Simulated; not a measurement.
# AcP (wurtzite): from the first guess to the electronic structure, part 4 of 4

Task: find the zero-pressure cell of AcP (wurtzite) and describe its electrons. The cell was built by placing the elements on the sites of a structure type; the runs don't test whether it is the stable form.

DFT PBEsol, scalar-relativistic, plane waves, PAW.

**12. Bands and density of states at the final cell**

input.yaml

```yaml
crystal:
  lattice:
    - [5.2065101926, 0.0, 0.0]
    - [-2.6032550963, 4.5089700919, 0.0]
    - [0.0, 0.0, 6.2001014551]
  atoms:
    - { symbol: Ac, position: [0.6666666667, 0.3333333333, 0.06268283] }
    - { symbol: Ac, position: [0.3333333333, 0.6666666667, 0.56268283] }
    - { symbol: P, position: [0.6666666667, 0.3333333333, 0.56251717] }
    - { symbol: P, position: [0.3333333333, 0.6666666667, 0.06251717] }
basis:
  ecutwfc: 600
  ecutrho_ratio: 5
kpoints:
  mp_grid: { grid: [8, 8, 6] }
  band_path:
    path:
      - [[0.0, 0.0, 0.0], [0.5, 0.0, 0.0], [0.33333333, 0.33333333, 0.0], [0.0, 0.0, 0.0], [0.0, 0.0, 0.5], [0.5, 0.0, 0.5], [0.33333333, 0.33333333, 0.5], [0.0, 0.0, 0.5]]
      - [[0.5, 0.0, 0.5], [0.5, 0.0, 0.0]]
      - [[0.33333333, 0.33333333, 0.5], [0.33333333, 0.33333333, 0.0]]
    npoints: 14
hamiltonian:
  xc: pbesol
scf:
  occupations: { method: gaussian, width: 0.05 }
  n_extra_bands: 19
output:
  forces: true
  stress: true
  eigenvalues: true
  populations: true
  hubbard: { sites: [{ species: Ac, l: f }] }
  dos: { projected: true, de: 0.02, nscf_kmesh: { grid: [12, 12, 9] } }
  bader: false
```

Standard output:

```text
Warning: RAYON_NUM_THREADS=4 ignored (pool sized by the plan → 4); use --threads N
Ac: projections on atomic orbitals take those of the free atom [Xe 4f14] 5d10 5f0 6s2 6p6 6d1 7s2, of charge +0.00 (hamiltonian.pseudopotentials.projection_atoms); the dataset's partial waves leave at most 8.6e-6 of an orbital's norm unspanned inside its sphere
scf.n_extra_bands = 19 over 26 filled bands (N_el = 52.0): the run solves 45 bands
Engine: dft, aarch64-unknown-linux-gnu
Pseudopotentials: kind: paw
Pseudopotential: Ac, paw, valence charge 21, recommended cutoff 590 eV (normal), Ac.paw
Pseudopotential: P, paw, valence charge 5, recommended cutoff 420 eV (normal), P.paw
Functional definition: PBEsol
  exchange = pbesol_x
  correlation = pbesol_c
Crystal: 4 atoms, lattice volume = 145.554 Å³
Basis set: ecut = 600 eV, 4861 PW (Γ), exchange–correlation on 96×96×120 points (8 copies of the dense FFT grid, shifted against one another)
Bands: 45, of which v1, the nominal top of the filled ones, is band 26 counted from 1 (25 counted from 0)
Symmetry: 12 space group operations
Space group: P63mc (ITA 186), of the structure as read, at distance tolerance 5.3e-5 Å
k-points: 40 of 384 (time reversal used)
Non-local potential: Ac, projectors of the file, l = 0: 3, l = 1: 3, l = 2: 3, l = 3: 3
Non-local potential: P, projectors of the file, l = 0: 2, l = 1: 2, l = 2: 2
PAW form: soft (Blöchl's): semilocal exchange-correlation on the pseudo side does not see the compensation charge
PAW frozen core: Ac, regenerated for the run's functional, and the local potential with it (the file was generated under x = pbe(κ = 0.804, μ = 0.2195149727645171), c = pbe(β = 0.06672455060314922))
PAW frozen core: P, regenerated for the run's functional, and the local potential with it (the file was generated under x = pbe(κ = 0.804, μ = 0.2195149727645171), c = pbe(β = 0.06672455060314922))
PAW one-centre angular grid: Ac, 590 points (default); XC on 64 Gauss nodes
PAW one-centre angular grid: P, 110 points (default); XC on 64 Gauss nodes
Initial density: superposition of atomic densities (chi_scale 0.1, normalization cell, long waves kept (reshape's long-wave potential 0.00 eV rms))
Initial wavefunctions: pseudopotential atomic-orbital guess
Functional: x = pbesol(κ = 0.804, μ = 0.12345679012345678), c = pbesol(β = 0.046)
SCF iter   1: F=—  HF=-33202.348104 eV  |F-HF|=—  |Δ(HF+E_count)|=         —  Δρ=2.58e-2  dr2=2.37e0  ethr=3.10e-3  ⟨swp⟩=10.3  Hψ=11830  notcnv=0  defer=177
preconditioner: auto → Resta (q_TF=auto, 2.298 Å⁻¹)  ε∞=2.6  [insulator: Δε(μ)=0.912 eV  Ē_g=12.825 eV  σ=0.050 eV  W_gap=1.00  n_scr=22 (ndim 8)  ℏωp=16.3 eV  f_vac=0.002  D(μ)=0.00/eV (n_scr^D=0)  ε∞_Penn≈2.6]
SCF iter   2: F=—  HF=-33201.776079 eV  |F-HF|=—  |Δ(HF+E_count)|=   5.72e-1  Δρ=1.32e-2  dr2=5.01e-1  ethr=3.10e-3  ⟨swp⟩=2.2  Hψ=2519  notcnv=0  defer=532
SCF iter   3: F=—  HF=-33201.666071 eV  |F-HF|=—  |Δ(HF+E_count)|=   1.10e-1  Δρ=3.71e-3  dr2=4.77e-2  ethr=9.64e-4  ⟨swp⟩=3.2  Hψ=1943  notcnv=0  defer=538
SCF iter   4: F=—  HF=-33201.664224 eV  |F-HF|=—  |Δ(HF+E_count)|=   1.85e-3  Δρ=8.92e-4  dr2=1.48e-3  ethr=9.17e-5  ⟨swp⟩=2.0  Hψ=1718  notcnv=0  defer=538
SCF iter   5: F=—  HF=-33201.665629 eV  |F-HF|=—  |Δ(HF+E_count)|=   1.41e-3  Δρ=1.95e-4  dr2=7.12e-5  ethr=2.85e-6  ⟨swp⟩=2.0  Hψ=1696  notcnv=0  defer=538
SCF iter   6: F=—  HF=-33201.665566 eV  |F-HF|=—  |Δ(HF+E_count)|=   6.30e-5  Δρ=4.22e-5  dr2=3.00e-6  ethr=1.37e-7  ⟨swp⟩=2.4  Hψ=2586  notcnv=0  defer=538
SCF iter   7: F=-33201.665573 eV  HF=-33201.665573 eV  |F-HF|=2.86e-8  |Δ(HF+E_count)|=   6.49e-6  Δρ=4.68e-6  dr2=2.32e-8  ethr=1.92e-10  ⟨swp⟩=16.5  Hψ=15330  notcnv=0
SCF 1 converged in 7 iterations: F = -33201.665573 eV  dr2 = 2.32e-8
NSCF: frozen V_eff on 129 k-points
NSCF: frozen V_eff on 95 k-points
SCF converged after 7 iterations
Free energy (F): -33201.665573 eV
Harris-Foulkes:  -33201.665573 eV  (|F-HF|=2.86e-8)
Internal energy: -33201.665573 eV  (E = F + TS)
E sigma→0 (E₀):  -33201.665573 eV
Fermi energy:    8.403540 eV
--- Per-component energies (eV) ---
  E_band       = -1401.620677
  E_kinetic    = 933.255518
  E_local      = -7938.552275  (includes V_loc(G=0)·N_el)
  E_nonlocal   = 1337.049589
  E_hartree    = 2862.676841
  E_xc         = -1349.426713
  E_vxc        = -568.701400  (∫ρ·V_xc dr)
  E_paw        = -24066.484170  (= ΣΔE_a)
  E_vpaw       = -890.036954  (= ΣTr[D̂ρ^β])
  E_aug_tail   = 0.001315  (compensation charges beyond the density's cutoff)
  E_ewald      = -4980.753486
  E_core_change = 0.567810  (= ΣΔE_core)
  E_smearing   = -0.000000  (= −TS)
  E_closure    = 0.000000  (closes the sum)
  Σ components = -33201.665573   (vs F -33201.665573, Δ=0.00e0)
--- Forces (eV/Å), atoms counted from 1 ---
  atom   1  Ac     0.00000000     0.00000000    -0.00177249
  atom   2  Ac     0.00000000    -0.00000000    -0.00177249
  atom   3  P      0.00000000     0.00000000     0.00176993
  atom   4  P      0.00000000    -0.00000000     0.00176993
  max |Σ_I F_I| component: 5.11e-6 eV/Å
--- Stress (GPa, compression-positive) ---
        0.023735       0.000000      -0.000000
        0.000000       0.023735       0.000000
       -0.000000       0.000000      -0.099907
  P = ⅓ Tr σ = -0.0175 GPa (-0.175 kbar)
--- Band table (eV; the first three rows and the last of 40) ---
  k-point 0: bands = ["-65.3313", "-65.3313", "-65.3313", "-65.3313", "-65.3271", "-65.3271", "-65.3270", "-65.3270", "-65.3103", "-65.3103", "-26.2364", "-26.1992", "-6.3254", "-6.1156", "-6.1156", "-5.9039", "-5.9039", "-5.7481", "-0.8262", "-0.4570", "6.6444", "6.6444", "6.9045", "6.9045", "7.8120", "8.2253", "9.6135", "9.7713", "9.7713", "11.3916", "11.9943", "11.9943", "12.0922", "13.3039", "13.8803", "13.8803", "14.0942", "14.0942", "14.1299", "14.2743", "14.5082", "14.6331", "14.6331", "14.9073", "14.9295"]
  k-point 1: bands = ["-65.3313", "-65.3313", "-65.3313", "-65.3313", "-65.3271", "-65.3271", "-65.3270", "-65.3270", "-65.3103", "-65.3103", "-26.2339", "-26.2017", "-6.3089", "-6.1015", "-6.1015", "-5.9182", "-5.9182", "-5.8161", "-0.6789", "-0.3678", "6.6051", "6.6051", "6.8376", "6.8376", "7.3552", "7.5290", "9.7626", "10.0459", "10.0459", "11.7611", "12.2062", "12.2062", "12.2576", "13.7063", "13.7870", "13.7870", "13.9127", "13.9127", "14.2896", "14.4921", "14.5289", "14.5289", "14.6144", "14.7692", "14.7692"]
  k-point 2: bands = ["-65.3313", "-65.3313", "-65.3313", "-65.3313", "-65.3271", "-65.3271", "-65.3270", "-65.3270", "-65.3103", "-65.3103", "-26.2270", "-26.2084", "-6.2501", "-6.0631", "-6.0631", "-5.9732", "-5.9572", "-5.9572", "-0.3573", "-0.1873", "6.5536", "6.5536", "6.5717", "6.5895", "6.6944", "6.6944", "10.0689", "10.7786", "10.7786", "11.1280", "12.7468", "12.7468", "12.9106", "12.9106", "13.6526", "13.9059", "13.9059", "14.1505", "14.2878", "14.2878", "14.3315", "14.4484", "14.5379", "14.5379", "15.0951"]
  k-point 39: bands = ["-65.3313", "-65.3313", "-65.3313", "-65.3313", "-65.3270", "-65.3270", "-65.3270", "-65.3270", "-65.3103", "-65.3103", "-26.2154", "-26.2154", "-6.5050", "-6.5050", "-6.0865", "-6.0865", "-5.7915", "-5.7915", "0.5032", "0.5032", "5.5681", "5.5681", "6.9056", "6.9056", "7.4858", "7.4858", "9.9201", "9.9201", "11.3323", "11.3323", "12.5870", "12.5870", "12.8783", "12.8783", "13.4449", "13.4449", "13.6083", "13.6083", "14.0343", "14.0343", "14.2795", "14.2795", "14.3296", "14.3296", "14.7277"]
--- Löwdin populations: 4 sites ---
  site symbol       q [e]
     0     Ac     20.7294
     1     Ac     20.7294
     2      P      5.2438
     3      P      5.2438
  spilling = 0.001032 (of n_electrons = 52.000000)
--- Occupation matrices: 2 shells (Löwdin-built; ε = 2.00e-2, provisional) ---
  Ac0 f_5F: site group C3v (3m)
  Ac0 f_5F -      Tr n = 0.2011  λ = 0.015 0.015 0.026 0.032 0.032 0.037 0.045  [7× z3 0.14 E(0.57)]
  Ac1 f_5F: site group C3v (3m)
  Ac1 f_5F -      Tr n = 0.2011  λ = 0.015 0.015 0.026 0.032 0.032 0.037 0.045  [7× z3 0.14 E(0.57)]
  Tr n, λ and their labels are of the run-group-symmetrised matrices; stabiliser: 24 of 24 elements of G0×{1,Θ} (closed), max defect 2.0e-16 at τ = 4.2e-3
```

Run time: 1.8 min. Hardware: 4 threads of an Arm CPU, shared host; peak memory 1.4 GiB.

This gives: volume 36.388 Å³/atom, pressure -0.02 GPa, mesh gap 0.37 eV.

From the band file, the three levels under and over the Fermi level at the path's corners (eV, zero at the valence-band top):

```csv
point,filled,empty
Γ,-1.32 -0.41 0.00,1.39 1.55 1.55
M,-0.56 -0.55 -0.45,0.97 1.68 1.80
K,-0.63 -0.63 -0.07,0.30 1.09 3.08
A,-1.65 -1.65 -1.65,2.30 2.30 3.57
L,-1.34 -0.76 -0.76,2.13 2.13 3.13
H,-1.31 -0.74 -0.74,1.64 1.64 3.08
```

Highest filled and lowest empty level along the path:

| distance (1/Å) | highest filled (eV) | lowest empty (eV) |
| --- | --- | --- |
| 0.00 | 0.00 | 1.39 |
| 0.25 | -0.23 | 1.34 |
| 0.50 | -0.51 | 1.06 |
| 0.73 | -0.45 | 0.96 |
| 0.87 | -0.30 | 0.62 |
| 1.01 | -0.11 | 0.35 |
| 1.21 | -0.16 | 0.38 |
| 1.50 | -0.44 | 0.96 |
| 1.79 | -0.06 | 1.49 |
| 2.01 | -0.34 | 1.46 |
| 2.19 | -1.41 | 1.74 |
| 2.37 | -1.63 | 2.19 |
| 2.61 | -1.51 | 2.64 |
| 2.86 | -1.06 | 2.73 |
| 3.11 | -0.76 | 2.13 |
| 3.25 | -0.75 | 1.95 |
| 3.39 | -0.74 | 1.71 |
| 3.57 | -0.74 | 1.66 |
| 3.85 | -1.03 | 2.50 |
| 4.14 | -1.54 | 2.56 |
| 4.35 | -0.76 | 2.08 |
| 4.53 | -0.67 | 1.85 |
| 4.71 | -0.51 | 1.13 |
| 4.86 | -0.73 | 1.57 |
| 5.04 | -0.59 | 1.28 |
| 5.22 | -0.26 | 0.58 |

States per cell in windows of 1 eV (zero at the valence-band top), total and by projection:

| from | to | total | Ac 6d | P 3p | Ac 5f |
| --- | --- | --- | --- | --- | --- |
| -7 | -6 | 0.00 | 0.00 | 0.00 | 0.00 |
| -6 | -5 | 0.00 | 0.00 | 0.00 | 0.00 |
| -5 | -4 | 0.00 | 0.00 | 0.00 | 0.00 |
| -4 | -3 | 0.00 | 0.00 | 0.00 | 0.00 |
| -3 | -2 | 2.11 | 0.53 | 1.12 | 0.07 |
| -2 | -1 | 5.47 | 1.59 | 3.26 | 0.24 |
| -1 | 0 | 4.42 | 0.96 | 2.95 | 0.26 |
| 0 | 1 | 0.30 | 0.26 | 0.02 | 0.02 |
| 1 | 2 | 2.41 | 1.84 | 0.16 | 0.25 |
| 2 | 3 | 3.01 | 1.71 | 0.23 | 0.62 |
| 3 | 4 | 4.31 | 2.36 | 0.20 | 1.10 |

Below -7 eV the file holds 4.0 more states, down to its end at -10 eV.

**13. Results**

This closing draws on all 4 parts. Changes of volume or cell count from the first structure of part 1.

| quantity | value |
| --- | --- |
| space group | P6_3/mmc (No. 194) |
| conventional cell | a = 5.207 Å, b = 5.207 Å, c = 6.200 Å, α = 90.00°, β = 90.00°, γ = 120.00° |
| volume | 36.388 Å³/atom |
| pressure | -0.02 GPa |
| gap | 0.30 eV on the path, indirect |

In words: From the first run shown, the volume went from 42.97 to 36.39 Å³/atom (-15.3 %) in 9 runs, where the pressure is zero within 0.02 GPa. Relaxing shape and atoms at fixed volume gained 99 meV/atom in step 3. The shape changed strongly (edges by +5, +5, -23 %), so the end may no longer be the structure type named at the start. The space group found at 0.01 Å changed from P6_3mc to P6_3/mmc. The gap on the path is indirect, 0.30 eV, with the valence top at Γ and the conduction bottom at K; the top 0.5 eV of the valence band is led by P 3p (68 % of the projected weight), the lowest 1 eV of the conduction band by Ac 6d (88 % of the projected weight). It is the Kohn-Sham gap of a semilocal functional; such gaps usually fall short of measured ones. Spin–orbit coupling is left out, though the cell holds Ac; in elements this heavy it can shift levels and gaps by tenths of an eV.
